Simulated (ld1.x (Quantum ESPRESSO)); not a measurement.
# A TM potential for oxygen, from input to tests

Task: generate the file, and judge it by its errors in other configurations, its logarithmic derivatives, its ghosts and its cutoff.

The numbers are computed with ld1.x (Quantum ESPRESSO) 7.5 (LDA (PW92), scalar-relativistic, spin-unpolarised reference atom).

## (1) The design

Typed settings, in words:

```
element                 : oxygen (O, Z = 8)
type                    : norm-conserving Troullier–Martins (Kleinman–Bylander form)
frozen core             : [He]
valence charge          : 6
reference configuration : 2s2 2p4
partial waves           : 2p (bound): rc 1.75 bohr; 3d channel at 0.25 Ry: rc 1.85 bohr; 2s (bound): rc 0.65 bohr
local potential         : the s channel
core correction         : a·sin(br)/r model core inside 0.35 bohr
```

The outer shells as boxes (Hund's rule for the drawing; the calculation is spin-unpolarised):

```
[He] core
2s [↑↓]
2p [↑↓][↑ ][↑ ]
```

An earlier all-electron run gives the scale for the radii.

All-electron outer shells of the reference configuration (LDA (PW92), scalar-relativistic, ld1.x):

```tsv
shell	level (eV)	outermost node (bohr)	outermost maximum (bohr)
1s	-510.87	–	0.13
2s	-23.75	0.28	0.88
2p	-9.20	–	0.82
```

## (2) Generation

Input file O.in:

```
 &input
   title='O', zed=8., rel=1, dft='PW', iswitch=3,
   config='[He] 2s2 2p4 3d-2',
   nld=3, rlderiv=2.00, eminld=-4.0, emaxld=5.0, deld=0.02
 /
 &inputp
   pseudotype=2, tm=.true., lloc=0,
   nlcc=.true., rcore=0.35,
   file_pseudopw='O.UPF', file_wfcaegen='ae.wfc', file_wfcncgen='nc.wfc', file_beta='beta', file_chi='chi'
 /
3
2P  2  1   4.00   0.00  1.75  1.75  0.0
3D  3  2  -2.00   0.25  1.85  1.85  0.0
2S  1  0   2.00   0.00  0.65  0.65  0.0
 &test
   configts(1)='2s2 2p4'
 /
```

Started as:

```bash
ld1.x < O.in > O.out
```

The output, O.out (without the banner and most projector matrices):

```text
     Program LD1 v.7.5
     --------------------------- All-electron run ----------------------------

     O
     scalar relativistic calculation

     atomic number is  8.00
     dft =PW   lsd =0 sic =0 latt =0  beta=0.20 tr2=1.0E-14
     Exchange-correlation= PW
                           (   1   4   0   0   0   0   0)
     mesh =1095 r(mesh) =  99.04343 a.u. xmin = -7.00 dx = 0.01250
     1 Ry =  13.60569312 eV, c = 137.03599908

     n l     nl                  e(Ry)          e(Ha)          e(eV)
     1 0     1S 1( 2.00)       -37.5480       -18.7740      -510.8670
     2 0     2S 1( 2.00)        -1.7458        -0.8729       -23.7535
     2 1     2P 1( 4.00)        -0.6760        -0.3380        -9.1976

     final scf error:  1.3E-15 reached in  28 iterations

     Etot =    -149.052510 Ry,     -74.526255 Ha,   -2027.962713 eV

     Ekin =     148.546932 Ry,      74.273466 Ha,    2021.083973 eV
     Encl =    -354.760019 Ry,    -177.380009 Ha,   -4826.755947 eV
     Eh   =      72.705171 Ry,      36.352585 Ha,     989.204239 eV
     Exc  =     -15.544594 Ry,      -7.772297 Ha,    -211.494978 eV

     normalization and overlap integrals

     s(1S/1S) =  1.000000  <r> =   0.2007  <r2> =    0.0544  r(max) =   0.1298
     s(2S/2S) =  1.000000  <r> =   1.1472  <r2> =    1.6041  r(max) =   0.8786
     s(2P/2P) =  1.000000  <r> =   1.2642  <r2> =    2.1308  r(max) =   0.8151

     ------------------------ End of All-electron run ------------------------

     --------------------- Generating NC pseudopotential ---------------------

      Generating local pot.: lloc=0, matching radius rcloc =   0.6500

      Computing core charge for nlcc:

       r > 0.35 : true rho core
       r < 0.35 : rho core = a sin(br)/r    a=  11.11  b=   7.30

      Integrated core pseudo-charge :   0.78

      Wfc   2P  rcut= 1.769  Using Troullier-Martins method

      Wfc   3D  rcut= 1.860  Using Troullier-Martins method

     ------------------- End of pseudopotential generation -------------------

     [... the all-electron block is printed once more ...]


     Computing logarithmic derivative in   1.99238
     Computing logarithmic derivative in   1.99238
     Computing the partial wave expansion
       no projector for channel:   0
     R is outside the sphere for l=    1 j= 0.00
     R is outside the sphere for l=    2 j= 0.00

     ---------------------- Testing the pseudopotential ----------------------

     O
     scalar relativistic calculation

     atomic number is  8.00   valence charge is  6.00
     dft =PW   lsd =0 sic =0 latt =0  beta=0.20 tr2=1.0E-14
     mesh =1095 r(mesh) =  99.04343 xmin = -7.00 dx = 0.01250

     n l     nl             e AE (Ry)        e PS (Ry)    De AE-PS (Ry)
     1 0     2S   1( 2.00)       -1.74585       -1.74586        0.00001
     2 1     2P   1( 4.00)       -0.67601       -0.67601        0.00000

     eps = 1.5E-15  iter = 20

     Etot =    -149.052510 Ry,     -74.526255 Ha,   -2027.962713 eV
     Etotps =   -32.720994 Ry,     -16.360497 Ha,    -445.191801 eV

     Ekin =      19.792398 Ry,       9.896199 Ha,     269.289294 eV
     Encl =     -64.411993 Ry,     -32.205997 Ha,    -876.369810 eV
     Ehrt =      26.742617 Ry,      13.371308 Ha,     363.851840 eV
     Ecxc =      -8.161002 Ry,      -4.080501 Ha,    -111.036095 eV
     (Ecc =      -1.614821 Ry,      -0.807411 Ha,     -21.970761 eV)
     Epseu=      -6.683013 Ry,      -3.341507 Ha,     -90.927030 eV

     ---------------------- End of pseudopotential test ----------------------
```

Run time: 0.77 s. Hardware: 1 thread of Neoverse-V2, shared host. This counts the later configuration tests of the new file too.

All-electron and pseudo partial waves u(r) = r·R(r), from the program's wave files:

```csv
r (bohr),2p AE,2p PS
0.093,0.0921,0.0309
0.185,0.2631,0.1180
0.278,0.4371,0.2503
0.370,0.5818,0.4063
0.463,0.6929,0.5674
0.555,0.7690,0.7092
0.648,0.8163,0.8192
0.740,0.8393,0.8873
0.833,0.8440,0.9152
0.925,0.8347,0.9092
1.018,0.8153,0.8794
1.110,0.7891,0.8364
1.203,0.7579,0.7879
1.295,0.7243,0.7403
1.388,0.6886,0.6955
1.480,0.6527,0.6549
1.573,0.6165,0.6169
1.665,0.5813,0.5813
1.758,0.5467,0.5467
1.850,0.5135,0.5135
1.943,0.4814,0.4814
2.035,0.4511,0.4511
2.128,0.4219,0.4219
2.220,0.3945,0.3945
2.313,0.3683,0.3683
2.405,0.3439,0.3439
```

## (3) Testing the new file in other configurations

Input file O.test.in:

```
 &input
   title='O', zed=8., rel=1, dft='PW', iswitch=2,
   config='[He] 2s2 2p4 3d-2'
 /
 &test
   file_pseudo='O.UPF', nconf=10,
   configts(1)='2s2 2p4',
   configts(2)='2s2 2p3',
   configts(3)='2s2 2p2',
   configts(4)='2s2 2p1',
   configts(5)='2s2 2p3.5',
   configts(6)='2s2 2p4.3',
   configts(7)='2s2 2p0',
   configts(8)='2s1 2p5',
   configts(9)='2s2 2p4', lsdts(9)=1,
   configts(10)='2s2 2p3', lsdts(10)=1
 /
```

Started as:

```bash
ld1.x < O.test.in > O.test.out
```

O.test.out, the pseudopotential blocks, each with the warnings that came before it:

```text
     ---------------------- Testing the pseudopotential ----------------------

     O
     scalar relativistic calculation

     atomic number is  8.00   valence charge is  6.00
     dft =PW   lsd =0 sic =0 latt =0  beta=0.20 tr2=1.0E-14
     mesh =1095 r(mesh) =  99.04343 xmin = -7.00 dx = 0.01250

     n l     nl             e AE (Ry)        e PS (Ry)    De AE-PS (Ry)
     1 0     2S   1( 2.00)       -1.74585       -1.74586        0.00001
     2 1     2P   1( 4.00)       -0.67601       -0.67601        0.00000

     eps = 1.3E-15  iter = 20

     Etot =    -149.052510 Ry,     -74.526255 Ha,   -2027.962713 eV
     Etotps =   -32.720994 Ry,     -16.360497 Ha,    -445.191802 eV

     Ekin =      19.792398 Ry,       9.896199 Ha,     269.289294 eV
     Encl =     -64.411993 Ry,     -32.205997 Ha,    -876.369810 eV
     Ehrt =      26.742617 Ry,      13.371308 Ha,     363.851840 eV
     Ecxc =      -8.161002 Ry,      -4.080501 Ha,    -111.036095 eV
     (Ecc =      -1.614821 Ry,      -0.807411 Ha,     -21.970761 eV)
     Epseu=      -6.683013 Ry,      -3.341507 Ha,     -90.927030 eV

     ---------------------- End of pseudopotential test ----------------------

     ---------------------- Testing the pseudopotential ----------------------

     O
     [...]
     n l     nl             e AE (Ry)        e PS (Ry)    De AE-PS (Ry)
     1 0     2S   1( 2.00)       -2.89585       -2.89777        0.00191
     2 1     2P   1( 3.00)       -1.80734       -1.79893       -0.00841  !

     eps = 8.1E-15  iter =  8

     Etot =    -147.833561 Ry,     -73.916780 Ha,   -2011.378058 eV
     Etotps =   -31.504771 Ry,     -15.752386 Ha,    -428.644252 eV
     dEtot_ae =       1.218950 Ry
     dEtot_ps =       1.216222 Ry,   Delta E=       0.002727 Ry

     [...]
     ---------------------- End of pseudopotential test ----------------------

     ---------------------- Testing the pseudopotential ----------------------

     O
     [...]
     n l     nl             e AE (Ry)        e PS (Ry)    De AE-PS (Ry)
     1 0     2S   1( 2.00)       -4.26460       -4.25609       -0.00851  !
     2 1     2P   1( 2.00)       -3.18663       -3.14287       -0.04375  !

     eps = 2.0E-16  iter =  7

     Etot =    -145.355710 Ry,     -72.677855 Ha,   -1977.665183 eV
     Etotps =   -29.049811 Ry,     -14.524906 Ha,    -395.242815 eV
     dEtot_ae =       3.696800 Ry
     dEtot_ps =       3.671183 Ry,   Delta E=       0.025617 Ry

     [...]
     ---------------------- End of pseudopotential test ----------------------

     ---------------------- Testing the pseudopotential ----------------------

     O
     [...]
     n l     nl             e AE (Ry)        e PS (Ry)    De AE-PS (Ry)
     1 0     2S   1( 2.00)       -5.81439       -5.76956       -0.04482  !
     2 1     2P   1( 1.00)       -4.78075       -4.65410       -0.12665  !

     eps = 4.3E-18  iter =  7

     Etot =    -141.388937 Ry,     -70.694469 Ha,   -1923.694490 eV
     Etotps =   -25.163323 Ry,     -12.581661 Ha,    -342.364448 eV
     dEtot_ae =       7.663573 Ry
     dEtot_ps =       7.557671 Ry,   Delta E=       0.105902 Ry

     [...]
     ---------------------- End of pseudopotential test ----------------------

     ---------------------- Testing the pseudopotential ----------------------

     O
     [...]
     n l     nl             e AE (Ry)        e PS (Ry)    De AE-PS (Ry)
     1 0     2S   1( 2.00)       -2.29006       -2.29175        0.00170
     2 1     2P   1( 3.50)       -1.20771       -1.20563       -0.00208

     eps = 4.7E-15  iter =  9

     Etot =    -148.584619 Ry,     -74.292310 Ha,   -2021.596731 eV
     Etotps =   -32.253469 Ry,     -16.126734 Ha,    -438.830795 eV
     dEtot_ae =       0.467891 Ry
     dEtot_ps =       0.467525 Ry,   Delta E=       0.000366 Ry

     [...]
     ---------------------- End of pseudopotential test ----------------------

     ---------------------- Testing the pseudopotential ----------------------

     O
     [...]
     n l     nl             e AE (Ry)        e PS (Ry)    De AE-PS (Ry)
     1 0     2S   1( 2.00)       -1.45412       -1.45299       -0.00113
     2 1     2P   1( 4.30)       -0.39409       -0.39422        0.00013

     eps = 5.5E-15  iter = 17

     Etot =    -149.212254 Ry,     -74.606127 Ha,   -2030.136134 eV
     Etotps =   -32.880782 Ry,     -16.440391 Ha,    -447.365832 eV
     dEtot_ae =      -0.159743 Ry
     dEtot_ps =      -0.159788 Ry,   Delta E=       0.000045 Ry

     [...]
     ---------------------- End of pseudopotential test ----------------------

     Warning: n=2, l=1 expected 0 nodes, found 1
     ---------------------- Testing the pseudopotential ----------------------

     O
     [...]
     n l     nl             e AE (Ry)        e PS (Ry)    De AE-PS (Ry)
     1 0     2S   1( 2.00)       -7.51614       -7.39551       -0.12063  !
     2 1     2P   1( 0.00)       -6.56122       -6.28528       -0.27595  !

     eps = 9.9E-16  iter =  7

     Etot =    -135.732168 Ry,     -67.866084 Ha,   -1846.730222 eV
     Etotps =   -19.701498 Ry,      -9.850749 Ha,    -268.052533 eV
     dEtot_ae =      13.320342 Ry
     dEtot_ps =      13.019496 Ry,   Delta E=       0.300846 Ry

     [...]
     ---------------------- End of pseudopotential test ----------------------

     ---------------------- Testing the pseudopotential ----------------------

     O
     [...]
     n l     nl             e AE (Ry)        e PS (Ry)    De AE-PS (Ry)
     1 0     2S   1( 1.00)       -1.77955       -1.78226        0.00271
     2 1     2P   1( 5.00)       -0.70534       -0.71009        0.00474

     eps = 8.2E-17  iter =  9

     Etot =    -147.980489 Ry,     -73.990245 Ha,   -2013.377122 eV
     Etotps =   -31.649957 Ry,     -15.824978 Ha,    -430.619597 eV
     dEtot_ae =       1.072021 Ry
     dEtot_ps =       1.071037 Ry,   Delta E=       0.000984 Ry

     [...]
     ---------------------- End of pseudopotential test ----------------------

     ---------------------- Testing the pseudopotential ----------------------

     O
     [...]
     n l     nl             e AE (Ry)        e PS (Ry)    De AE-PS (Ry)
     1 0     2S   1( 1.00)       -1.83396       -1.83808        0.00412
     2 1     2P   1( 3.00)       -0.76115       -0.76230        0.00115
     1 0     2S   2( 1.00)       -1.60666       -1.60211       -0.00455
     2 1     2P   2( 1.00)       -0.54438       -0.54421       -0.00017

     eps = 9.8E-15  iter = 19

     Etot =    -149.160770 Ry,     -74.580385 Ha,   -2029.435664 eV
     Etotps =   -32.829771 Ry,     -16.414886 Ha,    -446.671790 eV
     dEtot_ae =      -0.108260 Ry
     dEtot_ps =      -0.108777 Ry,   Delta E=       0.000517 Ry

     [...]
     ---------------------- End of pseudopotential test ----------------------

     ---------------------- Testing the pseudopotential ----------------------

     O
     [...]
     n l     nl             e AE (Ry)        e PS (Ry)    De AE-PS (Ry)
     1 0     2S   1( 1.00)       -3.02861       -3.03921        0.01060  !
     2 1     2P   1( 3.00)       -1.94261       -1.93761       -0.00501  !
     1 0     2S   2( 1.00)       -2.61864       -2.61214       -0.00650  !
     2 1     2P   2( 0.00)       -1.52891       -1.52283       -0.00608  !

     eps = 8.5E-15  iter = 11

     Etot =    -148.139850 Ry,     -74.069925 Ha,   -2015.545345 eV
     Etotps =   -31.810780 Ry,     -15.905390 Ha,    -432.807709 eV
     dEtot_ae =       0.912660 Ry
     dEtot_ps =       0.910214 Ry,   Delta E=       0.002446 Ry

     [...]
     ---------------------- End of pseudopotential test ----------------------
```

Energies count from the reference configuration 2s2 2p4; the error is all-electron less pseudo. Spin-polarised rows fill open shells by Hund's rule and count from the unpolarised reference. A star marks tests that logged a warning.

```tsv
valence configuration	charge	ΔE all-electron (eV)	error AE − PS (meV)
2s2 2p3	+1	16.585	+37
2s2 2p2	+2	50.298	+349
2s2 2p1	+3	104.268	+1441
2s2 2p3.5	+0.5	6.366	+5.0
2s2 2p4.3	-0.3	-2.173	+0.6
2s2 2p0 *	+4	181.232	+4093
2s1 2p5	0	14.586	+13
2s2 2p4 (spin-polarised)	0	-1.473	+7.0
2s2 2p3 (spin-polarised)	+1	12.417	+33
```

## (4) Logarithmic derivatives

Taken from the files of the generation run. The phase is arctan(r·u′/u) with u = r·R, unwrapped, with energies in Ry. A pole is an energy at which the radial function vanishes at the test radius. The pseudo phase is shifted by a multiple of π to meet the all-electron one at the reference energy. Levels narrower than the energy grid can be missing from the poles. The last column is the largest difference on the grid between −1 and +1 Ry.

```tsv
channel	radius (bohr)	reference (Ry)	poles AE	poles PS	window around the reference with phases within 0.05 rad (Ry)	largest difference near zero (rad)
s	1.99	-1.75	-1.24	-1.24	the whole range	0.001
p	1.99	-0.68	-0.11	-0.11	below 2.1	0.009
d	1.99	0.25	none	none	the whole range	0.000
```

Phases (rad) along the scan:

```csv
E (Ry),p AE,p PS,s AE,s PS
-4.00,1.306,1.307,1.263,1.263
-3.52,1.285,1.285,1.220,1.220
-3.04,1.256,1.257,1.146,1.145
-2.56,1.216,1.217,0.967,0.967
-2.08,1.150,1.151,0.079,0.078
-1.60,1.016,1.018,-1.345,-1.345
-1.12,0.557,0.560,-1.613,-1.613
-0.64,-1.040,-1.040,-1.720,-1.721
-0.16,-1.549,-1.547,-1.792,-1.793
0.32,-1.708,-1.704,-1.859,-1.859
0.80,-1.809,-1.800,-1.934,-1.935
1.28,-1.905,-1.888,-2.033,-2.035
1.76,-2.023,-1.992,-2.183,-2.188
2.24,-2.208,-2.142,-2.443,-2.455
2.72,-2.550,-2.395,-2.919,-2.945
3.20,-3.179,-2.861,-3.557,-3.586
3.68,-3.828,-3.511,-4.013,-4.033
4.16,-4.186,-3.990,-4.260,-4.273
4.64,-4.371,-4.246,-4.400,-4.410
```

## (5) Cutoff and ghost test in a Bessel basis

A separate test, outside the generator: the pseudo-atom's Hamiltonian at the reference potential is diagonalised in spherical Bessel functions j_l(qr) that vanish at 20 bohr, with q² up to the cutoff.

All-electron valence levels (Ry): 2p -0.6760, 2s -1.7458. The lowest levels of each channel (Ry) by cutoff; the last column sums, over occupied levels, occupation times the distance from the level at 400 Ry. A positive value at high cutoff is not a bound level.

```csv
cutoff (Ry),p #1,d #1,s #1,f #1,Σ f·Δε (mRy)
8,-0.0820,0.0797,-1.5582,0.1208,2751.4
15,-0.3031,0.0797,-1.5702,0.1208,1842.7
25,-0.5596,0.0797,-1.6121,0.1208,733.0
40,-0.6686,0.0797,-1.6940,0.1208,133.1
55,-0.6757,0.0797,-1.7274,0.1208,38.1
90,-0.6760,0.0797,-1.7365,0.1208,18.8
120,-0.6760,0.0797,-1.7384,0.1208,14.9
140,-0.6760,0.0797,-1.7410,0.1208,9.4
180,-0.6760,0.0797,-1.7444,0.1208,2.8
260,-0.6760,0.0797,-1.7451,0.1208,1.2
300,-0.6760,0.0797,-1.7453,0.1208,0.9
400,-0.6760,0.0797,-1.7458,0.1208,0.0
```

The sum stays within 10 mRy from 140 Ry and within 1 mRy from 300 Ry. The sum leaves out empty levels, which can need more. Ghost test: no level below the all-electron spectrum of its channel (p, d, s, f tested).

## (6) What came out

| quantity | value |
| --- | --- |
| cutoffs for 10 and 1 mRy, occupied levels | 140 Ry and 300 Ry |
| bound ghosts | none found |
| largest test error (AE − PS), unpolarised tests | +4093 meV, for 2s2 2p0 (this test logged a warning) |
| largest phase difference near zero energy, channels read | 0.009 rad |

In words: By total energies transferability is poor: the largest error is 4093 meV on 181.2 eV, for 2s2 2p0. That test lies far up in energy; among those under 40 eV, nearer to bonding, the largest error is 37 meV. By its cutoff, 140 Ry for the looser tolerance, it is very hard. The slowest occupied level is 2s: taken alone it needs 200 Ry to come within 1 mRy, against 50 Ry for 2p. It is free of bound ghosts as far as tested. Near zero energy the phases of the channels with partial waves agree within 0.009 rad.
